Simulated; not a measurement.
# GaP (oS8 Cmcm): the structure under pressure, part 2 of 3

Aim: for GaP (oS8 Cmcm), follow the structure under pressure.

DFT PBE, scalar-relativistic, plane waves, PAW. Earlier steps stand in the parts before.

### Step 3. Cell and atoms relaxed at 18 GPa

It takes the final geometry of step 2.

input.yaml

```yaml
crystal:
  lattice:
    - [2.4095776118, -2.4940576037, 0.0]
    - [2.4095776118, 2.4940576037, 0.0]
    - [0.0, 0.0, 4.6836645505]
  atoms:
    - { symbol: Ga, position: [0.322527086, 0.677472914, 0.25] }
    - { symbol: Ga, position: [0.677472914, 0.322527086, 0.75] }
    - { symbol: P, position: [0.8142205706, 0.1857794294, 0.25] }
    - { symbol: P, position: [0.1857794294, 0.8142205706, 0.75] }
scf:
  occupations: { method: gaussian, width: 0.1 }
output:
  forces: true
  stress: true
  eigenvalues: true
hamiltonian:
  xc: pbe
basis:
  ecutwfc: 500
kpoints:
  mp_grid: { grid: [14, 14, 12] }
relax:
  f_tol: 0.005
  max_steps: 60
  cell: { stress_tol: 0.05, p_target: 18 }
```

Started as:

```bash
$ dft run input.yaml --threads 4 --pin off --max-ram 10240MiB --backend cpu --events-out ev --progress --plain --runs-dir out
```

Output:

```text
Warning: RAYON_NUM_THREADS=4 ignored (pool sized by the plan → 4); use --threads N
Engine: dft, x86_64-unknown-linux-gnu
Pseudopotentials: kind: paw
Pseudopotential: Ga, paw, valence charge 13, recommended cutoff 420 eV (normal), Ga.paw
Pseudopotential: P, paw, valence charge 5, recommended cutoff 420 eV (normal), P.paw
Functional definition: PBE
  parameter kappa = 0.804
  parameter beta = 0.06672455060314922
  exchange = pbe_x(kappa = kappa, mu = beta*pi^2/3)
  correlation = pbe_c(beta = beta)
Crystal: 4 atoms, lattice volume = 56.294 Å³
Basis set: ecut = 500 eV, 1445 PW (Γ), exchange–correlation on 54×54×72 points (8 copies of the dense FFT grid, shifted against one another)
Bands: 22, of which v1, the nominal top of the filled ones, is band 18 counted from 1 (17 counted from 0)
Symmetry: 8 space group operations
Space group: Cmcm (ITA 63), of the structure as read, at distance tolerance 3.8e-5 Å
k-points: 399 of 2352
Non-local potential: Ga, projectors of the file, l = 0: 2, l = 1: 2, l = 2: 3, l = 3: 1
Non-local potential: P, projectors of the file, l = 0: 2, l = 1: 2, l = 2: 2
PAW form: soft (Blöchl's): semilocal exchange-correlation on the pseudo side does not see the compensation charge
PAW one-centre angular grid: Ga, 590 points (default); XC on 64 Gauss nodes
PAW one-centre angular grid: P, 110 points (default); XC on 64 Gauss nodes
Initial density: superposition of atomic densities (neutral atoms: chi_scale 0, normalization atom), corrected by the library's trained network
Initial wavefunctions: pseudopotential atomic-orbital guess
Functional: x = pbe(κ = 0.804, μ = 0.2195149727645171), c = pbe(β = 0.06672455060314922)
SCF iter   1: F=—  HF=-9076.661177 eV  |F-HF|=—  |Δ(HF+E_count)|=         —  Δρ=2.67e-3  dr2=2.74e-3  ethr=1.77e-3  ⟨swp⟩=5.9  Hψ=41057  notcnv=0
preconditioner: auto → Kerker (q_TF=auto, 2.532 Å⁻¹)  [metal: Δε(μ)=0.014 eV  Ē_g=14.204 eV  σ=0.100 eV  W_gap=0.08  n_scr=16 (ndim 8)  ℏωp=29.7 eV  f_vac=0.000  D(μ)=1.19/eV (n_scr^D=6)]
SCF iter   2: F=—  HF=-9076.660105 eV  |F-HF|=—  |Δ(HF+E_count)|=   1.07e-3  Δρ=1.60e-3  dr2=1.08e-3  ethr=7.62e-6  ⟨swp⟩=2.7  Hψ=18458  notcnv=0
SCF iter   3: F=—  HF=-9076.659962 eV  |F-HF|=—  |Δ(HF+E_count)|=   1.44e-4  Δρ=2.30e-4  dr2=2.59e-5  ethr=2.99e-6  ⟨swp⟩=2.0  Hψ=11589  notcnv=0
SCF iter   4: F=—  HF=-9076.659960 eV  |F-HF|=—  |Δ(HF+E_count)|=   2.34e-6  Δρ=2.06e-4  dr2=1.02e-5  ethr=7.19e-8  ⟨swp⟩=2.2  Hψ=14998  notcnv=0
SCF iter   5: F=—  HF=-9076.659962 eV  |F-HF|=—  |Δ(HF+E_count)|=   2.18e-6  Δρ=5.82e-5  dr2=1.63e-6  ethr=2.84e-8  ⟨swp⟩=2.5  Hψ=15234  notcnv=0
SCF iter   6: F=—  HF=-9076.659961 eV  |F-HF|=—  |Δ(HF+E_count)|=   1.07e-6  Δρ=3.06e-5  dr2=3.81e-7  ethr=4.54e-9  ⟨swp⟩=2.0  Hψ=12927  notcnv=0
SCF iter   7: F=-9076.659960 eV  HF=-9076.659960 eV  |F-HF|=8.16e-8  |Δ(HF+E_count)|=   1.64e-7  Δρ=1.32e-5  dr2=5.62e-8  ethr=2.78e-10  ⟨swp⟩=5.1  Hψ=39356  notcnv=0
SCF 1 converged in 7 iterations: F = -9076.659960 eV  dr2 = 5.62e-8
relax step   1: F+E_penalty+E_count = -9076.65996041 eV  Δ(F+E_penalty+E_count) = +0.000e0 eV  max|allowed force component| = 2.045e-3 eV/Å  Δτ_max = 0.0000 Å  P = +24.033 GPa  Ω = 56.294 Å³  (7 SCF iters, dr2 threshold 1.00e-7 eV, accepted)
Crystal: 4 atoms, lattice volume = 58.328 Å³
Basis set: ecut = 500 eV, 1493 PW (Γ), exchange–correlation on 54×54×72 points (8 copies of the dense FFT grid, shifted against one another)
Initial density: handed on by an earlier stage of this run
Initial wavefunctions: those handed on with the density
iter 1 solved again at ethr=5.74e-6 eV; its pass at ethr=3.10e-3 eV (dr2=2.07e-3 eV) is discarded
SCF iter   1: F=—  HF=-9076.927639 eV  |F-HF|=—  |Δ(HF+E_count)|=         —  Δρ=2.59e-3  dr2=2.14e-3  ethr=5.74e-6  ⟨swp⟩=2.5  Hψ=56551  notcnv=0
preconditioner: auto → Kerker (q_TF=auto, 2.517 Å⁻¹)  [metal: Δε(μ)=0.014 eV  Ē_g=14.090 eV  σ=0.100 eV  W_gap=0.08  n_scr=16 (ndim 8)  ℏωp=29.2 eV  f_vac=0.000  D(μ)=1.32/eV (n_scr^D=6)]
SCF iter   2: F=—  HF=-9076.927408 eV  |F-HF|=—  |Δ(HF+E_count)|=   2.31e-4  Δρ=1.48e-3  dr2=7.24e-4  ethr=5.74e-6  ⟨swp⟩=1.0  Hψ=8778  notcnv=0
SCF iter   3: F=—  HF=-9076.927388 eV  |F-HF|=—  |Δ(HF+E_count)|=   2.01e-5  Δρ=2.26e-4  dr2=1.96e-5  ethr=2.01e-6  ⟨swp⟩=3.0  Hψ=16211  notcnv=0
SCF iter   4: F=—  HF=-9076.927387 eV  |F-HF|=—  |Δ(HF+E_count)|=   1.27e-6  Δρ=1.28e-4  dr2=6.57e-6  ethr=5.45e-8  ⟨swp⟩=2.0  Hψ=15871  notcnv=0
SCF iter   5: F=—  HF=-9076.927386 eV  |F-HF|=—  |Δ(HF+E_count)|=   2.68e-7  Δρ=4.44e-5  dr2=9.51e-7  ethr=1.83e-8  ⟨swp⟩=2.3  Hψ=14597  notcnv=0
SCF iter   6: F=-9076.927386 eV  HF=-9076.927387 eV  |F-HF|=8.02e-9  |Δ(HF+E_count)|=   1.94e-7  Δρ=1.18e-5  dr2=7.95e-8  ethr=1.11e-9  ⟨swp⟩=5.4  Hψ=40214  notcnv=0
SCF 2 converged in 6 iterations: F = -9076.927386 eV  dr2 = 7.95e-8
relax step   2: F+E_penalty+E_count = -9076.92738650 eV  Δ(F+E_penalty+E_count) = -2.674e-1 eV  max|allowed force component| = 3.324e-2 eV/Å  Δτ_max = 0.0220 Å  P = +18.173 GPa  Ω = 58.328 Å³  energy of the carried Pulay correction = -2.906e-4 eV  (6 SCF iters, dr2 threshold 4.00e-7 eV, accepted)
Crystal: 4 atoms, lattice volume = 58.462 Å³
iter 1 solved again at ethr=2.71e-7 eV; its pass at ethr=3.10e-3 eV (dr2=9.77e-5 eV) is discarded
SCF iter   1: F=—  HF=-9076.943125 eV  |F-HF|=—  |Δ(HF+E_count)|=         —  Δρ=7.62e-4  dr2=1.02e-4  ethr=2.71e-7  ⟨swp⟩=2.9  Hψ=50035  notcnv=0
preconditioner: auto → Kerker (q_TF=auto, 2.516 Å⁻¹)  [metal: Δε(μ)=0.002 eV  Ē_g=14.070 eV  σ=0.100 eV  W_gap=0.01  n_scr=16 (ndim 8)  ℏωp=29.1 eV  f_vac=0.000  D(μ)=1.33/eV (n_scr^D=6)]
SCF iter   2: F=—  HF=-9076.943124 eV  |F-HF|=—  |Δ(HF+E_count)|=   5.49e-7  Δρ=4.19e-4  dr2=3.54e-5  ethr=2.71e-7  ⟨swp⟩=1.0  Hψ=8779  notcnv=0
SCF iter   3: F=—  HF=-9076.943126 eV  |F-HF|=—  |Δ(HF+E_count)|=   1.62e-6  Δρ=4.92e-5  dr2=1.06e-6  ethr=9.84e-8  ⟨swp⟩=2.0  Hψ=15979  notcnv=0
SCF iter   4: F=—  HF=-9076.943126 eV  |F-HF|=—  |Δ(HF+E_count)|=   9.42e-8  Δρ=2.47e-5  dr2=2.40e-7  ethr=1.11e-9  ⟨swp⟩=6.8  Hψ=48220  notcnv=0
SCF iter   5: F=-9076.943125 eV  HF=-9076.943125 eV  |F-HF|=9.68e-9  |Δ(HF+E_count)|=   2.90e-7  Δρ=3.52e-6  dr2=4.78e-9  ethr=6.66e-10  ⟨swp⟩=5.8  Hψ=39855  notcnv=0
SCF 3 converged in 5 iterations: F = -9076.943125 eV  dr2 = 4.78e-9
relax step   3: F+E_penalty+E_count = -9076.94312523 eV  Δ(F+E_penalty+E_count) = -1.574e-2 eV  max|allowed force component| = 2.132e-2 eV/Å  Δτ_max = 0.0073 Å  P = +17.907 GPa  Ω = 58.462 Å³  energy of the carried Pulay correction = -3.093e-4 eV  (5 SCF iters, dr2 threshold 4.00e-7 eV, accepted)
Crystal: 4 atoms, lattice volume = 58.497 Å³
iter 1 solved again at ethr=2.93e-6 eV; its pass at ethr=3.10e-3 eV (dr2=1.06e-3 eV) is discarded
SCF iter   1: F=—  HF=-9076.948497 eV  |F-HF|=—  |Δ(HF+E_count)|=         —  Δρ=2.52e-3  dr2=1.06e-3  ethr=2.93e-6  ⟨swp⟩=2.2  Hψ=50637  notcnv=0
preconditioner: auto → Kerker (q_TF=auto, 2.516 Å⁻¹)  [metal: Δε(μ)=0.013 eV  Ē_g=14.074 eV  σ=0.100 eV  W_gap=0.07  n_scr=16 (ndim 8)  ℏωp=29.1 eV  f_vac=0.000  D(μ)=1.39/eV (n_scr^D=6)]
SCF iter   2: F=—  HF=-9076.948411 eV  |F-HF|=—  |Δ(HF+E_count)|=   8.61e-5  Δρ=1.33e-3  dr2=3.14e-4  ethr=2.93e-6  ⟨swp⟩=1.0  Hψ=8778  notcnv=0
SCF iter   3: F=—  HF=-9076.948429 eV  |F-HF|=—  |Δ(HF+E_count)|=   1.87e-5  Δρ=1.41e-4  dr2=8.06e-6  ethr=8.73e-7  ⟨swp⟩=2.6  Hψ=15920  notcnv=0
SCF iter   4: F=—  HF=-9076.948435 eV  |F-HF|=—  |Δ(HF+E_count)|=   5.71e-6  Δρ=6.62e-5  dr2=1.58e-6  ethr=2.24e-8  ⟨swp⟩=2.0  Hψ=15971  notcnv=0
SCF iter   5: F=-9076.948433 eV  HF=-9076.948433 eV  |F-HF|=6.51e-8  |Δ(HF+E_count)|=   2.26e-6  Δρ=1.39e-5  dr2=8.73e-8  ethr=7.52e-10  ⟨swp⟩=3.9  Hψ=46667  notcnv=0
SCF 4 converged in 5 iterations: F = -9076.948433 eV  dr2 = 8.73e-8
relax step   4: F+E_penalty+E_count = -9076.94843284 eV  Δ(F+E_penalty+E_count) = -5.308e-3 eV  max|allowed force component| = 7.982e-3 eV/Å  Δτ_max = 0.0236 Å  P = +18.069 GPa  Ω = 58.497 Å³  energy of the carried Pulay correction = -3.143e-4 eV  (5 SCF iters, dr2 threshold 2.71e-7 eV, accepted)
Crystal: 4 atoms, lattice volume = 58.588 Å³
Basis set: ecut = 500 eV, 1497 PW (Γ), exchange–correlation on 54×54×72 points (8 copies of the dense FFT grid, shifted against one another)
iter 1 solved again at ethr=2.21e-6 eV; its pass at ethr=3.10e-3 eV (dr2=7.96e-4 eV) is discarded
SCF iter   1: F=—  HF=-9076.959388 eV  |F-HF|=—  |Δ(HF+E_count)|=         —  Δρ=2.15e-3  dr2=8.45e-4  ethr=2.21e-6  ⟨swp⟩=2.2  Hψ=50670  notcnv=0
preconditioner: auto → Kerker (q_TF=auto, 2.516 Å⁻¹)  [metal: Δε(μ)=0.002 eV  Ē_g=14.073 eV  σ=0.100 eV  W_gap=0.01  n_scr=16 (ndim 8)  ℏωp=29.1 eV  f_vac=0.000  D(μ)=1.46/eV (n_scr^D=6)]
SCF iter   2: F=—  HF=-9076.959312 eV  |F-HF|=—  |Δ(HF+E_count)|=   7.54e-5  Δρ=1.15e-3  dr2=2.66e-4  ethr=2.21e-6  ⟨swp⟩=1.0  Hψ=8778  notcnv=0
SCF iter   3: F=—  HF=-9076.959314 eV  |F-HF|=—  |Δ(HF+E_count)|=   1.48e-6  Δρ=1.18e-4  dr2=6.13e-6  ethr=7.38e-7  ⟨swp⟩=2.2  Hψ=16074  notcnv=0
SCF iter   4: F=—  HF=-9076.959314 eV  |F-HF|=—  |Δ(HF+E_count)|=   8.42e-8  Δρ=3.74e-5  dr2=5.17e-7  ethr=1.70e-8  ⟨swp⟩=2.1  Hψ=14983  notcnv=0
SCF iter   5: F=-9076.959313 eV  HF=-9076.959313 eV  |F-HF|=1.03e-9  |Δ(HF+E_count)|=   6.48e-7  Δρ=1.16e-5  dr2=5.43e-8  ethr=1.11e-9  ⟨swp⟩=6.5  Hψ=47491  notcnv=0
SCF 5 converged in 5 iterations: F = -9076.959313 eV  dr2 = 5.43e-8
relax step   5: F+E_penalty+E_count = -9076.95931310 eV  Δ(F+E_penalty+E_count) = -1.088e-2 eV  max|allowed force component| = 1.697e-3 eV/Å  Δτ_max = 0.0197 Å  P = +18.011 GPa  Ω = 58.588 Å³  energy of the carried Pulay correction = -3.271e-4 eV  (5 SCF iters, dr2 threshold 4.00e-7 eV, accepted)
Crystal: 4 atoms, lattice volume = 58.616 Å³
iter 1 solved again at ethr=2.41e-7 eV; its pass at ethr=3.10e-3 eV (dr2=8.67e-5 eV) is discarded
SCF iter   1: F=—  HF=-9076.962430 eV  |F-HF|=—  |Δ(HF+E_count)|=         —  Δρ=6.74e-4  dr2=9.36e-5  ethr=2.41e-7  ⟨swp⟩=2.5  Hψ=49637  notcnv=0
preconditioner: auto → Kerker (q_TF=auto, 2.515 Å⁻¹)  [metal: Δε(μ)=0.010 eV  Ē_g=14.073 eV  σ=0.100 eV  W_gap=0.06  n_scr=16 (ndim 8)  ℏωp=29.1 eV  f_vac=0.000  D(μ)=1.48/eV (n_scr^D=6)]
SCF iter   2: F=—  HF=-9076.962422 eV  |F-HF|=—  |Δ(HF+E_count)|=   7.91e-6  Δρ=3.59e-4  dr2=2.94e-5  ethr=2.41e-7  ⟨swp⟩=1.0  Hψ=8781  notcnv=0
SCF iter   3: F=—  HF=-9076.962421 eV  |F-HF|=—  |Δ(HF+E_count)|=   1.33e-6  Δρ=3.92e-5  dr2=6.53e-7  ethr=8.18e-8  ⟨swp⟩=2.5  Hψ=16208  notcnv=0
SCF iter   4: F=—  HF=-9076.962420 eV  |F-HF|=—  |Δ(HF+E_count)|=   1.07e-6  Δρ=2.16e-5  dr2=1.65e-7  ethr=1.81e-9  ⟨swp⟩=2.0  Hψ=15990  notcnv=0
SCF iter   5: F=-9076.962419 eV  HF=-9076.962419 eV  |F-HF|=5.31e-9  |Δ(HF+E_count)|=   2.36e-7  Δρ=4.21e-6  dr2=7.56e-9  ethr=5.85e-11  ⟨swp⟩=4.1  Hψ=46142  notcnv=0
SCF 6 converged in 5 iterations: F = -9076.962419 eV  dr2 = 7.56e-9
relax step   6: F+E_penalty+E_count = -9076.96241931 eV  Δ(F+E_penalty+E_count) = -3.106e-3 eV  max|allowed force component| = 4.767e-3 eV/Å  Δτ_max = 0.0062 Å  P = +17.982 GPa  Ω = 58.616 Å³  energy of the carried Pulay correction = -3.310e-4 eV  (5 SCF iters, dr2 threshold 2.11e-8 eV, accepted)
Initial wavefunctions: pseudopotential atomic-orbital guess (no wavefunctions were taken with the density)
iter 1 solved again at ethr=3.65e-7 eV; its pass at ethr=3.10e-3 eV (dr2=1.31e-4 eV) is discarded
SCF iter   1: F=—  HF=-9076.962688 eV  |F-HF|=—  |Δ(HF+E_count)|=         —  Δρ=1.92e-4  dr2=6.83e-7  ethr=3.65e-7  ⟨swp⟩=2.8  Hψ=62556  notcnv=0
preconditioner: auto → Kerker (q_TF=auto, 2.515 Å⁻¹)  [metal: Δε(μ)=0.011 eV  Ē_g=14.073 eV  σ=0.100 eV  W_gap=0.06  n_scr=16 (ndim 8)  ℏωp=29.1 eV  f_vac=0.000  D(μ)=1.48/eV (n_scr^D=6)]
SCF iter   2: F=—  HF=-9076.962773 eV  |F-HF|=—  |Δ(HF+E_count)|=   8.53e-5  Δρ=1.02e-4  dr2=4.63e-7  ethr=1.90e-9  ⟨swp⟩=2.0  Hψ=15482  notcnv=0
SCF iter   3: F=—  HF=-9076.962799 eV  |F-HF|=—  |Δ(HF+E_count)|=   2.61e-5  Δρ=2.10e-5  dr2=1.21e-8  ethr=1.28e-9  ⟨swp⟩=2.0  Hψ=13974  notcnv=0
SCF iter   4: F=—  HF=-9076.962800 eV  |F-HF|=—  |Δ(HF+E_count)|=   1.11e-6  Δρ=5.44e-6  dr2=1.98e-9  ethr=3.36e-11  ⟨swp⟩=2.0  Hψ=15996  notcnv=0
SCF iter   5: F=—  HF=-9076.962800 eV  |F-HF|=—  |Δ(HF+E_count)|=   7.99e-8  Δρ=7.77e-7  dr2=1.20e-10  ethr=5.51e-12  ⟨swp⟩=2.0  Hψ=15568  notcnv=0
SCF iter   6: F=-9076.962800 eV  HF=-9076.962800 eV  |F-HF|=3.64e-12  |Δ(HF+E_count)|=   1.18e-9  Δρ=1.02e-7  dr2=6.83e-12  ethr=1.00e-12  ⟨swp⟩=5.6  Hψ=39030  notcnv=0
SCF 7 converged in 6 iterations: F = -9076.962800 eV  dr2 = 6.83e-12
relax step   7: F+E_penalty+E_count = -9076.96280032 eV  Δ(F+E_penalty+E_count) = -3.810e-4 eV  max|allowed force component| = 4.783e-3 eV/Å  Δτ_max = 0.0000 Å  P = +17.987 GPa  Ω = 58.616 Å³  stress off target by 2.31e-2 GPa  SCF on the basis re-selected at this cell (its energy is not comparable with the rows above)  (6 SCF iters)
basis re-selected at this cell: Δ(F+E_penalty+E_count) = -3.810e-4 eV, ΔP = +0.006 GPa vs the last step (what re-selecting the basis moved, of the pressure what is left beyond the Pulay correction that the steps carried, after the strain that the cell walked since its last selection, with what the two solves' SCF thresholds leave and, on support functions, any second-order correction that the steps lacked; it is no measure of the basis error at this ecutwfc). This SCF's stress stands 2.31e-2 GPa from its target on what of the cell is left free (relax.cell.stress_tol is 5.00e-2 GPa) and its largest allowed force component is 4.78e-3 eV/Å (relax.f_tol is 5.00e-3 eV/Å): within both
SCF converged after 6 iterations
Free energy (F): -9076.962800 eV
Harris-Foulkes:  -9076.962800 eV  (|F-HF|=3.64e-12)
Internal energy: -9076.955410 eV  (E = F + TS)
E sigma→0 (E₀):  -9076.959105 eV
Entropy (-TS):   -0.007390 eV (-1.848 meV/atom)
Fermi energy:    11.848629 eV
--- Per-component energies (eV) ---
  E_band       = 34.302049
  E_kinetic    = 380.495096
  E_local      = -3738.887610  (includes V_loc(G=0)·N_el)
  E_nonlocal   = 919.205483
  E_hartree    = 1777.502785
  E_xc         = -265.521083
  E_vxc        = -243.498931  (∫ρ·V_xc dr)
  E_paw        = -5116.789015  (= ΣΔE_a)
  E_vpaw       = -838.017437  (= ΣTr[D̂ρ^β])
  E_aug_tail   = -0.000073  (compensation charges beyond the density's cutoff)
  E_ewald      = -3032.960993
  E_smearing   = -0.007390  (= −TS)
  E_closure    = 0.000000  (closes the sum)
  Σ components = -9076.962800   (vs F -9076.962800, Δ=0.00e0)
--- Forces (eV/Å), atoms counted from 1 ---
  atom   1  Ga    -0.00000000    -0.00126667     0.00000000
  atom   2  Ga     0.00000000     0.00126667    -0.00000000
  atom   3  P     -0.00000000     0.00478344     0.00000000
  atom   4  P      0.00000000    -0.00478344    -0.00000000
  max |Σ_I F_I| component: 8.67e-19 eV/Å
--- Stress (GPa, compression-positive) ---
       17.976905       0.000000      -0.000000
        0.000000      18.003678       0.000000
       -0.000000       0.000000      17.980805
  P = ⅓ Tr σ = 17.9871 GPa (179.871 kbar)
--- Band table (eV; the first three rows and the last of 399) ---
  k-point 0: bands = ["-3.4658", "-3.1602", "-3.1486", "-3.1468", "-3.1156", "-3.1081", "-3.1004", "-3.0887", "-3.0093", "-3.0081", "-2.8742", "2.3172", "4.8548", "8.4451", "8.4569", "8.4844", "11.0955", "11.9921", "12.3290", "14.5911", "15.1193", "17.7585"]
  k-point 1: bands = ["-3.4603", "-3.1607", "-3.1497", "-3.1472", "-3.1162", "-3.1100", "-3.0994", "-3.0861", "-3.0115", "-3.0097", "-2.8294", "2.0030", "5.2035", "8.4834", "8.5208", "8.5363", "11.0455", "11.7180", "12.2072", "14.9167", "15.0906", "17.9020"]
  k-point 2: bands = ["-3.4442", "-3.1618", "-3.1615", "-3.1432", "-3.1194", "-3.1156", "-3.0961", "-3.0791", "-3.0156", "-3.0112", "-2.6964", "1.3462", "5.9434", "8.5965", "8.6288", "8.7921", "10.8974", "11.1352", "11.8877", "15.0425", "15.6184", "17.7790"]
  k-point 398: bands = ["-3.3892", "-3.3892", "-3.1751", "-3.1751", "-3.0858", "-3.0858", "-3.0779", "-3.0779", "-3.0046", "-3.0046", "2.3271", "2.3271", "5.3431", "5.3431", "6.0889", "6.0889", "6.2755", "6.2755", "15.0096", "15.0096", "17.2884", "17.2884"]
--- Relaxed structure (6 steps of the walk, 6 accepted, 1 SCFs on fresh bases) ---
  F+E_penalty+E_count = -9076.96280032 eV   max|allowed force component| = 4.783e-3 eV/Å   (the final SCF, on the basis selected at the relaxed cell)
  cell:  # Å, volume = 58.6155 Å³
    - [2.442431375587399, -2.504205978622821, -1.0290085975768896e-32]
    - [2.442431375587399, 2.504205978622821, -3.2715381017647464e-33]
    - [-1.318033866767677e-32, 6.590169333838385e-33, 4.791706987104962]
  atoms:
    - { symbol: Ga, position: [0.3076413166288757, 0.6923586833711243, 0.25] }
    - { symbol: Ga, position: [0.6923586833711243, 0.3076413166288757, 0.75] }
    - { symbol: P, position: [0.8013432966773263, 0.1986567033226737, 0.25] }
    - { symbol: P, position: [0.1986567033226737, 0.8013432966773263, 0.75] }
```

Run time: 56 s. Hardware: 4 threads of Intel Xeon Platinum 8488C (Sapphire Rapids), shared host; peak memory 0.86 GiB.

Step by step:

| step | energy from step 1 (eV/cell) | largest force component (eV/Å) | pressure (GPa) | volume (Å³) |
| --- | --- | --- | --- | --- |
| 1 | 0.0000 | 0.0020 | 24.03 | 56.29 |
| 2 | -0.2674 | 0.0332 | 18.17 | 58.33 |
| 3 | -0.2832 | 0.0213 | 17.91 | 58.46 |
| 4 | -0.2885 | 0.0080 | 18.07 | 58.50 |
| 5 | -0.2994 | 0.0017 | 18.01 | 58.59 |
| 6 | -0.3025 | 0.0048 | 17.98 | 58.62 |
| 7 | -0.3028 | 0.0048 | 17.99 | 58.62 |

Step 1 is the start. Step 7 repeats the geometry before it on a plane-wave basis chosen anew for that cell, so its energy need not be comparable with the rows above.

Lengths and angles in the start's conventional setting:

«Before» is this run's own start.

|  | before | after | change |
| --- | --- | --- | --- |
| a (Å) | 4.819 | 4.885 | +1.4 % |
| b (Å) | 4.988 | 5.008 | +0.4 % |
| c (Å) | 4.684 | 4.792 | +2.3 % |
| volume (Å³/atom) | 14.07 | 14.65 | +4.1 % |
| shortest distance (Å) | 2.410 | 2.443 | +1.4 % |
| space group (0.01 Å) | Cmcm | Cmcm | same |

The run keeps the 8 symmetry operations of the start, so it could not have lowered the symmetry.

(Continued in part 3 of 3.)
